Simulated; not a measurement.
# Monolayer of HfS2, 3 atoms, biaxial strain +2.0 %, part 2 of 2

unnamed code, PAW.

### Step 3. HSE06 on the final geometry

Input file in.yaml:

```yaml
crystal:
  lattice:
    - [3.669095, 0.000000, 0.000000]
    - [-1.834548, 3.177530, 0.000000]
    - [0.000000, 0.000000, 18.000000]
  atoms:
    - { symbol: Hf, position: [0.000000, 0.000000, 0.500000] }
    - { symbol: S, position: [0.333333, 0.666667, 0.578352] }
    - { symbol: S, position: [0.666667, 0.333333, 0.421648] }
kpoints:
  mp_grid: { grid: [6, 6, 1] }
hamiltonian:
  xc: hse06
scf:
  occupations: { method: fermi_dirac, width: 0.01 }
output:
  forces: true
  eigenvalues: true
  populations: true
  eigenstates: { kpoints: [[0, 0, 0]], e_range: [-4.0, 4.0], localisation: true }
  write_density: true
  write_potential: true
  elf: true
  volumetric_format: npy
```

Started as:

```console
dft run in.yaml --threads 2 --pin off --max-ram 20900MiB --runs-dir r --events-out ev --progress --plain --backend cuda --devices 0, --max-vram 18GiB
```

Output:

```text
Pseudopotentials: kind: paw
Functional definition: HSE06
  parameter a = 0.25
  parameter omega = 0.11/bohr
  exchange = pbe_x - a*pbe_x_sr(omega) + a*exact_x_sr(omega)
  correlation = pbe_c
Crystal: 3 atoms, lattice volume = 209.856 Å³
Basis set: ecut = 420 eV, 4117 PW (Γ), exchange–correlation on 50×50×250 points (8 copies of the dense FFT grid, shifted against one another)
Bands: 23, of which v1, the nominal top of the filled ones, is band 19 counted from 1 (18 counted from 0)
Symmetry: 12 space group operations
Space group: P-3m1 (ITA 164), of the structure as read, at distance tolerance 5.9e-5 Å
k-points: 7 of 36
Non-local potential: Hf, projectors of the file, l = 0: 3, l = 1: 2, l = 2: 2, l = 3: 3
Non-local potential: S, projectors of the file, l = 0: 2, l = 1: 2, l = 2: 2
PAW form: soft (Blöchl's): semilocal exchange-correlation on the pseudo side does not see the compensation charge
PAW frozen core: Hf, regenerated for the run's functional, and the local potential with it (the file was generated under x = pbe(κ = 0.804, μ = 0.2195149727645171), c = pbe(β = 0.06672455060314922))
PAW frozen core: S, regenerated for the run's functional, and the local potential with it (the file was generated under x = pbe(κ = 0.804, μ = 0.2195149727645171), c = pbe(β = 0.06672455060314922))
PAW one-centre angular grid: Hf, 590 points (default); XC on 64 Gauss nodes
PAW one-centre angular grid: S, 110 points (default); XC on 64 Gauss nodes
Initial density: superposition of atomic densities (neutral atoms: chi_scale 0, normalization atom), corrected by the library's trained network
Initial wavefunctions: pseudopotential atomic-orbital guess
Functional: x = pbe(κ = 0.804, μ = 0.2195149727645171), c = pbe(β = 0.06672455060314922), warm-up for x = pbe(κ = 0.804, μ = 0.2195149727645171) + 0.25 (exact − pbe) at short range (hse, ω = 0.20786987370883472 Å⁻¹), c = pbe(β = 0.06672455060314922); HSE06 as pw.x's `hse` composes it (authors' and Libxc's form: `xc: wpbeh`)
SCF iter   1: F=—  HF=-17530.181649 eV  |F-HF|=—  |Δ(HF+E_count)|=         —  Δρ=1.17e-3  dr2=3.18e-3  ethr=1.77e-3  ⟨swp⟩=9.1  Hψ=682  notcnv=0
preconditioner: auto → none  [insulator: Δε(μ)=1.408 eV  Ē_g=11.721 eV  σ=0.010 eV  W_gap=1.00  n_scr=28 (ndim 8)  ℏωp=14.0 eV  f_vac=0.665  D(μ)=0.00/eV (n_scr^D=0)]
SCF iter   2: F=—  HF=-17530.182055 eV  |F-HF|=—  |Δ(HF+E_count)|=   4.06e-4  Δρ=5.29e-4  dr2=7.14e-4  ethr=8.37e-6  ⟨swp⟩=6.1  Hψ=614  notcnv=0  defer=3
SCF iter   3: F=-17530.182477 eV  HF=-17530.182112 eV  |F-HF|=3.65e-4  |Δ(HF+E_count)|=   5.70e-5  Δρ=3.22e-4  dr2=1.99e-4  ethr=1.88e-6  ⟨swp⟩=4.4  Hψ=519  notcnv=0  defer=1
SCF 1 stopped early in 3 iterations: F = -17530.182477 eV  dr2 = 1.99e-4
Initial density: handed on by an earlier stage of this run
Initial wavefunctions: those handed on with the density
Functional: x = pbe(κ = 0.804, μ = 0.2195149727645171) + 0.25 (exact − pbe) at short range (hse, ω = 0.20786987370883472 Å⁻¹), c = pbe(β = 0.06672455060314922); HSE06 as pw.x's `hse` composes it (authors' and Libxc's form: `xc: wpbeh`)
Exchange kernel: α = 0.2500, screened, ω = 0.2079 Å⁻¹, Wigner–Seitz truncation, v(0) = 1044.9088 eV·Å³, q-mesh 6×6×1, nearest image of the exchange supercell L = 18.00 Å, pair-density grid 18×18×80, without the augmentation charges, whose exchange is taken in its separable form by FFT convolution over the k-point mesh (sized by the pseudopotential files, 24×24×125 at the most), smooth part of the [...]
Frozen-core exchange: fock
SCF iter   1: F=—  HF=-17531.921186 eV  |F-HF|=—  |Δ(HF+E_count)|=         —  Δρ=3.47e-3  dr2=4.47e-2  ethr=5.24e-6  ⟨swp⟩=9.4  Hψ=783  notcnv=0
preconditioner: auto → none  [insulator: Δε(μ)=2.361 eV  Ē_g=14.795 eV  σ=0.010 eV  W_gap=1.00  n_scr=28 (ndim 8)  ℏωp=14.0 eV  f_vac=0.665  D(μ)=0.00/eV (n_scr^D=0)]
SCF iter   2: F=—  HF=-17531.868834 eV  |F-HF|=—  |Δ(HF+E_count)|=   5.24e-2  Δρ=2.12e-3  dr2=1.60e-2  ethr=5.24e-6  ⟨swp⟩=6.0  Hψ=655  notcnv=0
SCF iter   3: F=—  HF=-17531.865482 eV  |F-HF|=—  |Δ(HF+E_count)|=   3.35e-3  Δρ=8.97e-4  dr2=4.28e-3  ethr=5.24e-6  ⟨swp⟩=5.3  Hψ=560  notcnv=0  defer=3
SCF iter   4: F=—  HF=-17531.880481 eV  |F-HF|=—  |Δ(HF+E_count)|=   1.50e-2  Δρ=6.92e-4  dr2=1.34e-3  ethr=5.24e-6  ⟨swp⟩=4.7  Hψ=565  notcnv=0  defer=1
iter 5 solved again at ethr=2.71e-7 eV; its pass at ethr=3.35e-6 eV (dr2=1.03e-4 eV) is discarded
SCF iter   5: F=—  HF=-17531.879674 eV  |F-HF|=—  |Δ(HF+E_count)|=   8.07e-4  Δρ=2.97e-4  dr2=1.76e-4  ethr=2.71e-7  ⟨swp⟩=2.1  Hψ=723  notcnv=0
SCF iter   6: F=—  HF=-17531.879463 eV  |F-HF|=—  |Δ(HF+E_count)|=   2.11e-4  Δρ=1.01e-4  dr2=3.56e-5  ethr=2.71e-7  ⟨swp⟩=4.3  Hψ=425  notcnv=0  defer=1
SCF iter   7: F=—  HF=-17531.879688 eV  |F-HF|=—  |Δ(HF+E_count)|=   2.26e-4  Δρ=7.50e-5  dr2=2.25e-5  ethr=3.35e-8  ⟨swp⟩=4.6  Hψ=494  notcnv=0
SCF iter   8: F=-17531.879679 eV  HF=-17531.879679 eV  |F-HF|=2.87e-8  |Δ(HF+E_count)|=   9.28e-6  Δρ=1.14e-5  dr2=8.74e-7  ethr=3.35e-8  ⟨swp⟩=3.6  Hψ=410  notcnv=0
SCF 2 stopped early in 8 iterations: F = -17531.879679 eV  dr2 = 8.74e-7
  Residual-converged pass: ⟨swp⟩=4.0  Hψ=478  notcnv=0  max |occ|·‖R‖ = 6.2e-6 eV (tolerance 6.7e-6 eV)  dr2=8.70e-7  dr2_onsite=8.91e-8  max |Δocc| = 0.0e0
hybrid outer 1: dexx = +1.644e-2 eV, tail = 1.19e-3 eV
SCF iter   1: F=—  HF=-17531.879393 eV  |F-HF|=—  |Δ(HF+E_count)|=         —  Δρ=4.83e-5  dr2=6.64e-6  ethr=1.57e-5  ⟨swp⟩=2.0  Hψ=322  notcnv=0
preconditioner: auto → none  [insulator: Δε(μ)=2.299 eV  Ē_g=14.504 eV  σ=0.010 eV  W_gap=1.00  n_scr=28 (ndim 8)  ℏωp=14.0 eV  f_vac=0.665  D(μ)=0.00/eV (n_scr^D=0)]
SCF iter   2: F=—  HF=-17531.879393 eV  |F-HF|=—  |Δ(HF+E_count)|=   2.00e-7  Δρ=1.85e-5  dr2=9.63e-7  ethr=1.68e-8  ⟨swp⟩=4.1  Hψ=445  notcnv=0
SCF iter   3: F=—  HF=-17531.879393 eV  |F-HF|=—  |Δ(HF+E_count)|=   1.45e-8  Δρ=8.02e-6  dr2=5.25e-7  ethr=1.84e-9  ⟨swp⟩=4.1  Hψ=370  notcnv=0
SCF iter   4: F=—  HF=-17531.879395 eV  |F-HF|=—  |Δ(HF+E_count)|=   1.70e-6  Δρ=3.66e-6  dr2=3.99e-8  ethr=9.58e-10  ⟨swp⟩=4.3  Hψ=455  notcnv=0
SCF iter   5: F=—  HF=-17531.879395 eV  |F-HF|=—  |Δ(HF+E_count)|=   1.18e-8  Δρ=1.32e-6  dr2=1.48e-8  ethr=8.88e-11  ⟨swp⟩=4.4  Hψ=404  notcnv=0
SCF iter   6: F=—  HF=-17531.879395 eV  |F-HF|=—  |Δ(HF+E_count)|=   6.51e-8  Δρ=2.02e-6  dr2=2.52e-8  ethr=1.20e-11  ⟨swp⟩=5.0  Hψ=509  notcnv=0  defer=1
SCF iter   7: F=—  HF=-17531.879395 eV  |F-HF|=—  |Δ(HF+E_count)|=   6.46e-9  Δρ=4.38e-7  dr2=1.69e-9  ethr=1.20e-11  ⟨swp⟩=4.0  Hψ=363  notcnv=0
SCF iter   8: F=-17531.879395 eV  HF=-17531.879395 eV  |F-HF|=1.09e-11  |Δ(HF+E_count)|=  2.91e-10  Δρ=6.30e-8  dr2=1.33e-10  ethr=3.06e-12  ⟨swp⟩=3.0  Hψ=334  notcnv=0
SCF 3 converged in 8 iterations: F = -17531.879395 eV  dr2 = 1.33e-10
  Residual-converged pass: ⟨swp⟩=3.3  Hψ=397  notcnv=0  max |occ|·‖R‖ = 5.3e-7 eV (tolerance 5.4e-7 eV)  dr2=1.30e-10  dr2_onsite=2.18e-13  max |Δocc| = 0.0e0
[... from here the SCF cycle lines were not kept, up to the last twenty ...]
hybrid outer 2: dexx = +1.968e-6 eV, tail = 8.24e-8 eV, Δε = 6.77e-3 eV (about 2.27e-4 eV left of the loop's levels), ΔF = 1.53e-2 eV/Å (tail 2.44e-3)
SCF iter   1: F=—  HF=-17531.879395 eV  |F-HF|=—  |Δ(HF+E_count)|=         —  Δρ=2.04e-6  dr2=5.15e-9  ethr=1.08e-9  ⟨swp⟩=5.9  Hψ=391  notcnv=0
preconditioner: auto → none  [insulator: Δε(μ)=2.301 eV  Ē_g=14.505 eV  σ=0.010 eV  W_gap=1.00  n_scr=28 (ndim 8)  ℏωp=14.0 eV  f_vac=0.665  D(μ)=0.00/eV (n_scr^D=0)]
SCF iter   2: F=-17531.879395 eV  HF=-17531.879395 eV  |F-HF|=8.73e-10  |Δ(HF+E_count)|=  4.66e-10  Δρ=5.51e-7  dr2=1.35e-9  ethr=1.27e-11  ⟨swp⟩=4.0  Hψ=418  notcnv=0
SCF 4 converged in 2 iterations: F = -17531.879395 eV  dr2 = 1.35e-9
  Residual-converged pass: ⟨swp⟩=3.0  Hψ=363  notcnv=0  max |occ|·‖R‖ = 9.2e-7 eV (tolerance 1.0e-6 eV)  dr2=1.36e-9  dr2_onsite=1.72e-10  max |Δocc| = 0.0e0
hybrid outer 3: dexx = +1.811e-9 eV, tail = 3.32e-9 eV, Δε = 1.12e-4 eV (about 3.16e-5 eV left of the loop's levels), ΔF = 3.60e-5 eV/Å (tail 4.03e-4)
NSCF: frozen V_eff on 1 k-points
hybrid SCF converged: 3 outer / 18 inner (+3 warm-up), last move |dexx| = 1.81e-9 eV, tail = 3.32e-9 eV
Stability not checked: this state was not tested for a lower state beside it, because the functional holds exact exchange (a hybrid, or Hartree-Fock), whose exchange loop this test does not read (fock_operator; see scf.lower_state_search)
Free energy (F): -17531.879395 eV
Harris-Foulkes:  -17531.879395 eV  (|F-HF|=8.73e-10)
Internal energy: -17531.879395 eV  (E = F + TS)
E sigma→0 (E₀):  -17531.879395 eV
Fermi energy:    -1.034873 eV
--- Per-component energies (eV) ---
  E_band       = -699.723143
  E_kinetic    = 629.187314
  E_local      = -28889.417640  (includes V_loc(G=0)·N_el)
  E_nonlocal   = -1202.209858
  E_hartree    = 13926.627619
  E_xc         = -391.817796
  E_vxc        = -349.331297  (∫ρ·V_xc dr)
  E_exx        = -137.765096  (= α·E_x^exact, valence–valence)
  E_paw        = -8078.577822  (= ΣΔE_a)
  E_vpaw       = 1534.320573  (= ΣTr[D̂ρ^β])
  E_aug_tail   = 0.000002  (compensation charges beyond the density's cutoff)
  E_ewald      = 6611.128556
  E_core_change = 0.965325  (= ΣΔE_core)
  E_smearing   = -0.000000  (= −TS)
  E_closure    = 0.000001  (closes the sum)
  Σ components = -17531.879395   (vs F -17531.879395, Δ=-3.64e-12)
--- Forces (eV/Å), atoms counted from 1 ---
  atom   1  Hf    -0.00000000     0.00000000     0.00000000
  atom   2  S      0.00000000     0.00000000     0.16528959
  atom   3  S     -0.00000000    -0.00000000    -0.16528959
  max |Σ_I F_I| component: 2.78e-17 eV/Å
--- Band table (eV; the first three rows and the last of 7) ---
  k-point 0: bands = ["-67.3001", "-34.5959", "-34.4606", "-34.4606", "-17.2893", "-17.2550", "-17.2374", "-17.2374", "-17.2331", "-17.2331", "-17.2158", "-16.3040", "-14.6297", "-6.4787", "-5.1665", "-5.1665", "-2.9668", "-2.1831", "-2.1831", "0.8659", "0.8659", "1.8380", "4.1121"]
  k-point 1: bands = ["-67.2983", "-34.5856", "-34.5169", "-34.4734", "-17.2776", "-17.2527", "-17.2472", "-17.2358", "-17.2349", "-17.2335", "-17.2203", "-15.9585", "-14.6801", "-6.1430", "-5.6291", "-5.0023", "-3.7357", "-2.7802", "-2.5615", "0.7610", "1.6849", "2.3563", "3.7883"]
  k-point 2: bands = ["-67.2948", "-34.6280", "-34.5645", "-34.4988", "-17.2680", "-17.2493", "-17.2416", "-17.2382", "-17.2361", "-17.2298", "-17.2275", "-15.2559", "-14.7151", "-6.5099", "-5.6797", "-4.8144", "-4.7883", "-3.3530", "-2.9787", "0.2949", "2.6783", "2.9731", "4.5954"]
  k-point 6: bands = ["-67.2922", "-34.6142", "-34.6142", "-34.5496", "-17.2478", "-17.2474", "-17.2474", "-17.2399", "-17.2399", "-17.2366", "-17.2235", "-14.6885", "-14.6885", "-6.2404", "-5.8945", "-5.8945", "-4.0991", "-4.0991", "-4.0682", "1.5799", "2.6359", "2.6359", "4.8722"]
--- Löwdin populations: 3 sites ---
  site symbol       q [e]
     0     Hf     25.0725
     1      S      6.3834
     2      S      6.3834
  spilling = 0.004229 (of n_electrons = 38.000000)
```

Run time: 9.7 s. Hardware: 1 × NVIDIA H100 80GB HBM3 with 2 threads of AMD EPYC 7R13, shared host; peak host memory 1.7 GiB.

Top filled level -2.183 eV, lowest empty level 0.117 eV: 2.30 eV apart at a 6×6×1 mesh.

The largest force by HSE06 is 0.17 eV/Å, on S2: the geometry is not this level's minimum.

Planar mean of the electrostatic potential energy along c, from the vacuum level:

```tsv
z (Å)	v (eV)
0.00	0.00
0.29	0.00
0.58	0.00
0.86	0.00
1.15	0.00
1.58	0.00
1.87	0.00
2.16	0.00
2.45	0.00
2.74	0.00
3.02	0.00
3.31	0.00
3.60	0.00
3.89	0.00
4.18	0.00
4.61	0.00
4.90	-0.01
5.18	-0.02
5.47	-0.04
5.76	-0.11
6.05	-0.29
6.34	-0.74
6.62	-1.88
6.91	-4.79
7.20	-8.68
7.63	-11.48
7.92	-12.45
8.21	-12.86
8.50	-14.29
8.78	-15.92
9.07	-16.25
9.36	-15.25
9.65	-13.37
9.94	-12.66
10.22	-12.04
10.66	-9.95
10.94	-6.86
11.23	-3.02
11.52	-1.18
11.81	-0.46
12.10	-0.18
12.38	-0.07
12.67	-0.03
12.96	-0.01
13.25	0.00
13.68	0.00
13.97	0.00
14.26	0.00
14.54	0.00
14.83	0.00
15.12	0.00
15.41	0.00
15.70	0.00
15.98	0.00
16.27	0.00
16.70	0.00
16.99	0.00
17.28	0.00
17.57	0.00
17.86	0.00
```

The top filled level lies 7.11 eV and the lowest empty level 4.81 eV below the vacuum level.

### Step 4. Single point with r²SCAN

Changes to in.yaml since step 3:

```diff
@@ -12,3 +12,3 @@
 hamiltonian:
-  xc: hse06
+  xc: r2scan
 scf:
```

Started as:

```console
dft run in.yaml --threads 2 --pin off --max-ram 20900MiB --runs-dir r --events-out ev --progress --plain --backend cuda --devices 0, --max-vram 18GiB
```

Output (excerpt; [...] marks lines left out):

```text
Pseudopotentials: kind: paw
Functional definition: r2SCAN
[...]
Crystal: 3 atoms, lattice volume = 209.856 Å³
Basis set: ecut = 500 eV, 5393 PW (Γ), exchange–correlation on 108×108×540 points (64 copies of the dense FFT grid, shifted against one another)
Bands: 23, of which v1, the nominal top of the filled ones, is band 19 counted from 1 (18 counted from 0)
Symmetry: 12 space group operations
Space group: P-3m1 (ITA 164), of the structure as read, at distance tolerance 5.9e-5 Å
k-points: 7 of 36
[...]
SCF iter   1: F=—  HF=-17550.031458 eV  |F-HF|=—  |Δ(HF+E_count)|=         —  Δρ=3.62e-3  dr2=2.33e-2  dr2_τ=6.18e-2  ethr=1.77e-3  ⟨swp⟩=8.3  Hψ=846  notcnv=0
[...]
SCF iter   8: F=-17550.048237 eV  HF=-17550.048237 eV  |F-HF|=1.06e-9  |Δ(HF+E_count)|=   3.57e-8  Δρ=9.08e-7  dr2=2.80e-9  dr2_τ=1.16e-10  ethr=2.63e-10  ⟨swp⟩=13.1  Hψ=1658  notcnv=0
[...]
NSCF: frozen V_eff on 1 k-points
SCF converged after 8 iterations
Free energy (F): -17550.048237 eV
[...]
E sigma→0 (E₀):  -17550.048237 eV
Fermi energy:    -0.967668 eV
[...]
--- Forces (eV/Å), atoms counted from 1 ---
  atom   1  Hf    -0.00000000     0.00000000     0.00000000
  atom   2  S      0.00000000     0.00000000     0.14575198
  atom   3  S     -0.00000000    -0.00000000    -0.14575198
[...]
--- Band table (eV; the first three rows and the last of 7) ---
  k-point 0: bands = ["-65.4811", "-33.4920", "-33.3756", "-33.3756", "-15.1688", "-14.1846", "-13.9031", "-13.8928", "-13.8928", "-13.8822", "-13.8822", "-13.8637", "-13.3677", "-5.8141", "-4.6615", "-4.6615", "-2.5841", "-1.8619", "-1.8619", "0.5665", "0.5665", "1.5349", "4.3717"]
[...]
--- Löwdin populations: 3 sites ---
  site symbol       q [e]
     0     Hf     25.1248
     1      S      6.3612
     2      S      6.3612
  spilling = 0.004021 (of n_electrons = 38.000000)
```

It took 3.1 s on 1 × NVIDIA H100 80GB HBM3 with 2 threads of AMD EPYC 7R13, shared host; peak host memory 1.5 GiB.

Spacing of the frontier levels at a 6×6×1 mesh: 1.79 eV (-1.862 to -0.069 eV).

On these atoms r²SCAN leaves forces up to 0.15 eV/Å (on S2), as they were relaxed at another level of theory (and may have been on other k points).

The top filled level lies 6.78 eV and the lowest empty level 4.98 eV below the vacuum level.

### Step 5. Outcome

This closing draws on all 2 parts.

| level | time | k points | top filled to lowest empty (eV) | top filled below vacuum (eV) | energy (eV/atom) |
| --- | --- | --- | --- | --- | --- |
| PBEsol, relaxation | 2.9 s (GPU) | 9×9×1 | 1.37 | 6.45 | -5790.8375 |
| HSE06 | 9.7 s (GPU) | 6×6×1 | 2.30 | 7.11 | -5843.9598 |
| r²SCAN | 3.1 s (GPU) | 6×6×1 | 1.79 | 6.78 | -5850.0161 |

| quantity | value |
| --- | --- |
| relaxation | 2 recorded steps, 0.01 eV gained |
| largest shift | 0.04 Å (S2 and others alike) |

**Reading.** The relaxation lowers the energy by 0.01 eV; the largest shift is 0.04 Å (S2 and others alike). At the same k points, r²SCAN gives a spacing 0.51 eV smaller than the 2.30 eV of HSE06. Rows on different k points differ by sampling as well as by level. The price of HSE06 is about 3.1 times the time of r²SCAN here.
